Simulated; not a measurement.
# Si51Ge7B6 defect cell: relaxing cell and atoms, part 2 of 3

Aim: for Si51Ge7B6 defect cell, 3 runs in a chain (relaxing cell and atoms).

DFT PBEsol, scalar-relativistic, plane waves, PAW, and further levels as typed in the inputs. Earlier steps stand in the parts before.

**3. Relaxing cell and atoms: r2SCAN**

Against the reference cell of the series, the lattice is replaced; atoms are rattled by 0.01 Å.

input.yaml reads:

```yaml
crystal:
  lattice:
    - [10.8884, 0.0, 0.0]
    - [0.0, 10.8884, 0.0]
    - [0.0, 0.0, 10.8884]
  atoms:
    - { symbol: B, position: [0.5004052271, 0.499696126, 0.0022324411] }
    - { symbol: B, position: [0.7497684764, 0.5001006666, 0.2514533642] }
    - { symbol: B, position: [0.1241649532, 0.3744566358, 0.8751722964] }
    - { symbol: B, position: [0.3746970446, 0.1239045547, 0.3748118397] }
    - { symbol: B, position: [0.3746704484, 0.8755542335, 0.6234710439] }
    - { symbol: B, position: [-0.0006430504, 0.2510574474, 0.2517057887] }
    - { symbol: Ge, position: [-0.0013878803, 0.0005922335, 0.4990994013] }
    - { symbol: Ge, position: [0.8742130587, 0.3741992587, 0.1246119651] }
    - { symbol: Ge, position: [0.7509151389, 0.7506542938, 5.43186e-05] }
    - { symbol: Ge, position: [0.1246663322, 0.3750030205, 0.3749027126] }
    - { symbol: Ge, position: [0.500728347, -0.0005800408, 0.4999943105] }
    - { symbol: Ge, position: [0.1249071786, 0.1249519597, 0.1252288836] }
    - { symbol: Ge, position: [0.7501815327, 0.2512259364, 0.4999202127] }
    - { symbol: Si, position: [0.0014341247, -0.000280898, -0.0004387526] }
    - { symbol: Si, position: [0.2500925188, 0.0003264377, 0.2502476143] }
    - { symbol: Si, position: [0.2511865503, 0.2510463824, 0.0004540983] }
    - { symbol: Si, position: [0.3746911059, 0.3749075949, 0.1262980769] }
    - { symbol: Si, position: [0.0002032017, 0.2487961747, 0.7493666974] }
    - { symbol: Si, position: [0.2494696069, 0.0010581947, 0.7499015797] }
    - { symbol: Si, position: [0.2520757015, 0.250603045, 0.5001146237] }
    - { symbol: Si, position: [0.1245998458, 0.1258928578, 0.6247789288] }
    - { symbol: Si, position: [0.3742431179, 0.125521778, 0.8750117173] }
    - { symbol: Si, position: [0.3760920436, 0.3749324113, 0.622373638] }
    - { symbol: Si, position: [0.0007249609, 0.4982754667, 0.0014132068] }
    - { symbol: Si, position: [0.001672757, 0.7496078107, 0.2489303278] }
    - { symbol: Si, position: [0.2487169152, 0.5008014535, 0.2498143729] }
    - { symbol: Si, position: [0.2494504611, 0.7497764413, 0.0019181098] }
    - { symbol: Si, position: [0.1253186137, 0.625684882, 0.1257135186] }
    - { symbol: Si, position: [0.1259353267, 0.8759747543, 0.3743475015] }
    - { symbol: Si, position: [0.3748023697, 0.6243013112, 0.3743468616] }
    - { symbol: Si, position: [0.3760483705, 0.8745391834, 0.1249273067] }
    - { symbol: Si, position: [-0.0006362977, 0.4994550138, 0.5007239245] }
    - { symbol: Si, position: [-0.0004090867, 0.7495572167, 0.7504532876] }
    - { symbol: Si, position: [0.2504596519, 0.5007277677, 0.7501568315] }
    - { symbol: Si, position: [0.2483893493, 0.7505788697, 0.5004576698] }
    - { symbol: Si, position: [0.1259350663, 0.624222596, 0.6273151314] }
    - { symbol: Si, position: [0.123868166, 0.8756676401, 0.8750422057] }
    - { symbol: Si, position: [0.3745526132, 0.625749543, 0.8747415322] }
    - { symbol: Si, position: [0.4978549449, -0.0010720385, 0.0004203171] }
    - { symbol: Si, position: [0.5020553668, 0.2486395988, 0.2499844373] }
    - { symbol: Si, position: [0.7513323661, 0.0005573549, 0.2496550266] }
    - { symbol: Si, position: [0.7486940923, 0.2483641754, -0.0006868831] }
    - { symbol: Si, position: [0.6246616495, 0.1229343906, 0.1234445143] }
    - { symbol: Si, position: [0.6252788734, 0.3746243779, 0.3743067571] }
    - { symbol: Si, position: [0.8746257309, 0.1242536784, 0.3758518388] }
    - { symbol: Si, position: [0.5015061479, 0.2519044263, 0.7506518844] }
    - { symbol: Si, position: [0.7506861914, 0.0013437194, 0.7515966063] }
    - { symbol: Si, position: [0.6263456567, 0.1261133715, 0.6244171297] }
    - { symbol: Si, position: [0.6235308232, 0.3758055847, 0.8749138235] }
    - { symbol: Si, position: [0.8749488712, 0.1241831484, 0.873805195] }
    - { symbol: Si, position: [0.8762877619, 0.3754271527, 0.6240218649] }
    - { symbol: Si, position: [0.5003585656, 0.7502806658, 0.2504792711] }
    - { symbol: Si, position: [0.6270510551, 0.6249681293, 0.1238247831] }
    - { symbol: Si, position: [0.6250335611, 0.8744063806, 0.3755038094] }
    - { symbol: Si, position: [0.875193364, 0.6253182302, 0.3744792153] }
    - { symbol: Si, position: [0.8753799262, 0.8745313765, 0.1254750554] }
    - { symbol: Si, position: [0.4997235543, 0.4989728459, 0.5004578484] }
    - { symbol: Si, position: [0.4993515173, 0.7513260728, 0.7504068148] }
    - { symbol: Si, position: [0.7504295445, 0.5000930759, 0.7499454906] }
    - { symbol: Si, position: [0.7478080363, 0.7511224519, 0.4992524962] }
    - { symbol: Si, position: [0.6258782391, 0.6244135864, 0.6248685515] }
    - { symbol: Si, position: [0.6247941021, 0.8740462371, 0.8748423009] }
    - { symbol: Si, position: [0.8754374804, 0.6246196151, 0.873839055] }
    - { symbol: Si, position: [0.8744735539, 0.8752294344, 0.6260536002] }
scf:
  occupations: { method: gaussian, width: 0.1 }
output:
  forces: true
  stress: false
  eigenvalues: true
hamiltonian:
  xc: r2scan
relax:
  f_tol: 0.01
  max_steps: 80
  cell: { stress_tol: 0.05, fix: [shape] }
kpoints:
  mp_grid: { grid: [2, 2, 2], shift: [0.5, 0.5, 0.5] }
```

Launch:

```sh
$ dft run input.yaml --threads 8 --pin off --max-ram 20480MiB --backend cpu --events-out ev --progress --plain --runs-dir out
```

The log of the run:

```text
Warning: RAYON_NUM_THREADS=8 ignored (pool sized by the plan → 8); use --threads N
Engine: dft, x86_64-unknown-linux-gnu
Pseudopotentials: kind: paw
Pseudopotential: B, paw, valence charge 3, recommended cutoff 500 eV (meta_gga), B.paw
Pseudopotential: Ge, paw, valence charge 14, recommended cutoff 500 eV (meta_gga), Ge.paw
Pseudopotential: Si, paw, valence charge 4, recommended cutoff 500 eV (meta_gga), Si.paw
Functional definition: r2SCAN
  parameter k0 = 0.174
  parameter k1 = 0.065
  parameter a1 = 4.9479
  exchange = r2scan_x(k0 = k0, k1 = k1, a1 = a1)
  correlation = r2scan_c
Crystal: 64 atoms, lattice volume = 1290.899 Å³
Basis set: ecut = 500 eV, 32795 PW (Γ), exchange–correlation on 320×320×320 points (64 copies of the dense FFT grid, shifted against one another)
Bands: 224, of which v1, the nominal top of the filled ones, is band 160 counted from 1 (159 counted from 0)
Symmetry: 1 space group operations
Space group: P1 (ITA 1), of the structure as read, at distance tolerance 1.1e-4 Å
k-points: 4 of 8 (time reversal used)
Non-local potential: B, projectors of the file, l = 0: 2, l = 1: 2, l = 2: 1
Non-local potential: Ge, projectors of the file, l = 0: 2, l = 1: 2, l = 2: 3, l = 3: 1
Non-local potential: Si, projectors of the file, l = 0: 2, l = 1: 2, l = 2: 2
PAW form: soft (Blöchl's): semilocal exchange-correlation on the pseudo side does not see the compensation charge
PAW frozen core: B, regenerated for the run's functional (the file was generated under x = pbe(κ = 0.804, μ = 0.2195149727645171), c = pbe(β = 0.06672455060314922))
PAW frozen core: Ge, regenerated for the run's functional (the file was generated under x = pbe(κ = 0.804, μ = 0.2195149727645171), c = pbe(β = 0.06672455060314922))
PAW frozen core: Si, regenerated for the run's functional (the file was generated under x = pbe(κ = 0.804, μ = 0.2195149727645171), c = pbe(β = 0.06672455060314922))
PAW one-centre angular grid: B, 302 points (default); XC on 160 Gauss nodes
PAW one-centre angular grid: Ge, 590 points (default); XC on 160 Gauss nodes
PAW one-centre angular grid: Si, 302 points (default); XC on 160 Gauss nodes
Initial density: superposition of atomic densities (neutral atoms: chi_scale 0, normalization atom), corrected by the library's trained network
Initial wavefunctions: pseudopotential atomic-orbital guess
Functional: x = r2scan, c = r2scan; τ floored in thin density (d = 2e-4 eV/Å³)
SCF iter   1: F=—  HF=-63637.752194 eV  |F-HF|=—  |Δ(HF+E_count)|=         —  Δρ=4.87e-3  dr2=6.44e-1  dr2_τ=4.51e-1  ethr=1.77e-3  ⟨swp⟩=6.0  Hψ=3981  notcnv=0  defer=126
preconditioner: auto → Kerker (q_TF=auto, 2.162 Å⁻¹)  [metal: Δε(μ)=0.031 eV  Ē_g=8.268 eV  σ=0.100 eV  W_gap=0.17  n_scr=250 (ndim 8)  ℏωp=16.3 eV  f_vac=0.000  D(μ)=18.69/eV (n_scr^D=80)]
SCF iter   2: F=—  HF=-63638.064534 eV  |F-HF|=—  |Δ(HF+E_count)|=   3.12e-1  Δρ=2.68e-3  dr2=1.94e-1  dr2_τ=8.16e-4  ethr=2.01e-4  ⟨swp⟩=2.0  Hψ=1700  notcnv=0  defer=228
SCF iter   3: F=—  HF=-63638.029146 eV  |F-HF|=—  |Δ(HF+E_count)|=   3.54e-2  Δρ=1.15e-3  dr2=2.73e-2  dr2_τ=2.60e-4  ethr=6.07e-5  ⟨swp⟩=2.0  Hψ=1310  notcnv=0  defer=228
SCF iter   4: F=—  HF=-63638.020472 eV  |F-HF|=—  |Δ(HF+E_count)|=   8.67e-3  Δρ=3.59e-4  dr2=3.47e-3  dr2_τ=2.93e-5  ethr=8.54e-6  ⟨swp⟩=2.0  Hψ=1310  notcnv=0  defer=228
SCF iter   5: F=—  HF=-63638.020339 eV  |F-HF|=—  |Δ(HF+E_count)|=   1.33e-4  Δρ=1.04e-4  dr2=4.04e-4  dr2_τ=2.42e-6  ethr=1.08e-6  ⟨swp⟩=2.0  Hψ=952  notcnv=0  defer=228
SCF iter   6: F=—  HF=-63638.020352 eV  |F-HF|=—  |Δ(HF+E_count)|=   1.35e-5  Δρ=3.86e-5  dr2=4.95e-5  dr2_τ=5.89e-7  ethr=1.26e-7  ⟨swp⟩=2.0  Hψ=1238  notcnv=0  defer=228
SCF iter   7: F=—  HF=-63638.020292 eV  |F-HF|=—  |Δ(HF+E_count)|=   5.97e-5  Δρ=1.86e-5  dr2=1.05e-5  dr2_τ=5.34e-8  ethr=1.55e-8  ⟨swp⟩=2.2  Hψ=1357  notcnv=0  defer=228
SCF iter   8: F=—  HF=-63638.020289 eV  |F-HF|=—  |Δ(HF+E_count)|=   2.97e-6  Δρ=8.04e-6  dr2=3.31e-6  dr2_τ=1.64e-8  ethr=3.27e-9  ⟨swp⟩=2.0  Hψ=1305  notcnv=0  defer=228
[... 127 lines left out ...]
    - { symbol: Ge, position: [0.7510106292967089, 0.25300915492250475, 0.4956532723827361] }
    - { symbol: Si, position: [0.00394798543779843, 0.0035075519315058363, 0.0016240611382508168] }
    - { symbol: Si, position: [0.26235202422530635, 0.017080560080250683, 0.2630738656403692] }
    - { symbol: Si, position: [0.23922055332808068, 0.2675819744533292, -0.011323432123224593] }
    - { symbol: Si, position: [0.38778781545864904, 0.383849902783313, 0.11124153019422664] }
    - { symbol: Si, position: [0.019159196145718843, 0.2637627422021813, 0.7636338024380893] }
    - { symbol: Si, position: [0.2641808664384155, -0.013222262186708439, 0.7357864468808606] }
    - { symbol: Si, position: [0.26430522524597666, 0.23534494726463434, 0.4864874112373399] }
    - { symbol: Si, position: [0.13350354993110022, 0.12922702854248064, 0.6281833893192837] }
    - { symbol: Si, position: [0.3673058851176737, 0.12689622115991298, 0.8739605405054106] }
    - { symbol: Si, position: [0.36981525926639724, 0.37350732874968057, 0.6237234608312004] }
    - { symbol: Si, position: [0.01275165522197336, 0.48216968986368225, -0.009419975577290398] }
    - { symbol: Si, position: [-0.0002779212470836885, 0.744888477506015, 0.25237706607242205] }
    - { symbol: Si, position: [0.25390988397612113, 0.4970011352213218, 0.24727815505589115] }
    - { symbol: Si, position: [0.255776404737157, 0.7467740106614454, -0.00045400155875689643] }
    - { symbol: Si, position: [0.12398362149189143, 0.6201583429836326, 0.12098155617188736] }
    - { symbol: Si, position: [0.13317442500298174, 0.8740761964580421, 0.3754522862103527] }
    - { symbol: Si, position: [0.3729703688133697, 0.6283057722395265, 0.3777668171047946] }
    - { symbol: Si, position: [0.37428941926143044, 0.8772579914885789, 0.1303091002640014] }
    - { symbol: Si, position: [-0.001971850801418735, 0.5014714637201374, 0.4957603296424686] }
    - { symbol: Si, position: [0.0016016969358714933, 0.7488861317271016, 0.7498341165777849] }
    - { symbol: Si, position: [0.24107014623740286, 0.4873103142552368, 0.767185331665712] }
    - { symbol: Si, position: [0.2628846691416979, 0.7622105771509841, 0.5166656699679248] }
    - { symbol: Si, position: [0.13085358652912937, 0.6217499928839144, 0.6264417662845067] }
    - { symbol: Si, position: [0.13079692174340643, 0.8760983216333221, 0.8734133748441505] }
    - { symbol: Si, position: [0.3892492916429167, 0.6099760306861132, 0.8866282143991906] }
    - { symbol: Si, position: [0.49710982516446733, 0.002028954873340964, -0.0009398195144740221] }
    - { symbol: Si, position: [0.48602402178977816, 0.2430191038470926, 0.26058395774214854] }
    - { symbol: Si, position: [0.7514113360081677, 0.003534239714228973, 0.2513340094156435] }
    - { symbol: Si, position: [0.7481070287131022, 0.25550364844898715, 0.0035385333225007665] }
    - { symbol: Si, position: [0.6209044616820918, 0.12846035835089994, 0.12820761792670762] }
    - { symbol: Si, position: [0.6320137776610831, 0.38576382580589735, 0.3567687045016051] }
    - { symbol: Si, position: [0.8875097562957927, 0.14078049028172832, 0.357357039693056] }
    - { symbol: Si, position: [0.5005245697944724, 0.25405412345056444, 0.7541642099355269] }
    - { symbol: Si, position: [0.7489591171463793, 0.001780532406294601, 0.7492167381536481] }
    - { symbol: Si, position: [0.6188187205739377, 0.12474325555983436, 0.6219239915394931] }
    - { symbol: Si, position: [0.612063984949509, 0.38908355785792786, 0.8923417248355991] }
    - { symbol: Si, position: [0.877764894411932, 0.13186469711256443, 0.8747761487198] }
    - { symbol: Si, position: [0.879394808285199, 0.3761138308087082, 0.6316492064569148] }
    - { symbol: Si, position: [0.5057885619575944, 0.7427848752521256, 0.24509800720428232] }
    - { symbol: Si, position: [0.624089294840414, 0.5924352412681269, 0.12637775978490498] }
    - { symbol: Si, position: [0.6207043441334986, 0.8773495888597903, 0.3754105499331794] }
    - { symbol: Si, position: [0.8577583564928326, 0.6084323434743887, 0.35811137229957635] }
    - { symbol: Si, position: [0.8758221888945263, 0.8742006358740477, 0.12515879481388556] }
    - { symbol: Si, position: [0.5015432733624847, 0.4977454524685331, 0.4982267075320764] }
    - { symbol: Si, position: [0.48114415142530437, 0.7592816413264613, 0.7393229126878057] }
    - { symbol: Si, position: [0.7442107970112075, 0.5000076109653011, 0.7539554562466514] }
    - { symbol: Si, position: [0.7485549903570584, 0.7460445612102745, 0.49468488042429876] }
    - { symbol: Si, position: [0.6200846879834272, 0.6289306227750234, 0.6267321546968239] }
    - { symbol: Si, position: [0.6190155247159427, 0.8721487024819495, 0.8712308297880862] }
    - { symbol: Si, position: [0.8803722191103395, 0.6179345531149629, 0.8776097816802572] }
    - { symbol: Si, position: [0.8731949401085244, 0.8728592559543874, 0.6224570144527148] }
```

Run time: 6.2 min. Hardware: 8 threads of Intel Xeon Platinum 8259CL at 2.50GHz (Skylake/Cascade Lake), shared host; peak memory 7.8 GiB.

Relaxation path:

```
step  energy from step 1 (eV/cell)  largest force component (eV/Å)  pressure (GPa)  volume (Å³)
   1                        0.0000                          2.4306           -3.79      1290.90
   2                       -6.4046                          1.2971           -1.39      1231.42
   3                       -7.7978                          0.6484            1.10      1189.70
   4                       -7.9648                          0.6921            0.22      1200.08
   5                       -8.1463                          0.0997           -0.11      1204.58
   6                       -8.1544                          0.0284            0.00      1203.20
   7                       -8.1554                          0.0039            0.00      1203.19
   8                       -8.1472                          0.0039            0.00      1203.19
```

Step 1 is the start. Step 8 repeats the geometry before it on a plane-wave basis chosen anew for that cell, so its energy need not be comparable with the rows above.

|  | before | after | change |
| --- | --- | --- | --- |
| a (Å) | 10.888 | 10.636 | -2.3 % |
| b (Å) | 10.888 | 10.636 | -2.3 % |
| c (Å) | 10.888 | 10.636 | -2.3 % |
| volume (Å³/atom) | 20.17 | 18.80 | -6.8 % |
| shortest distance (Å) | 2.322 | 2.019 | -13.0 % |
| space group (0.01 Å) | P1 | P1 | same |

(Part 2 of 3 ends here.)
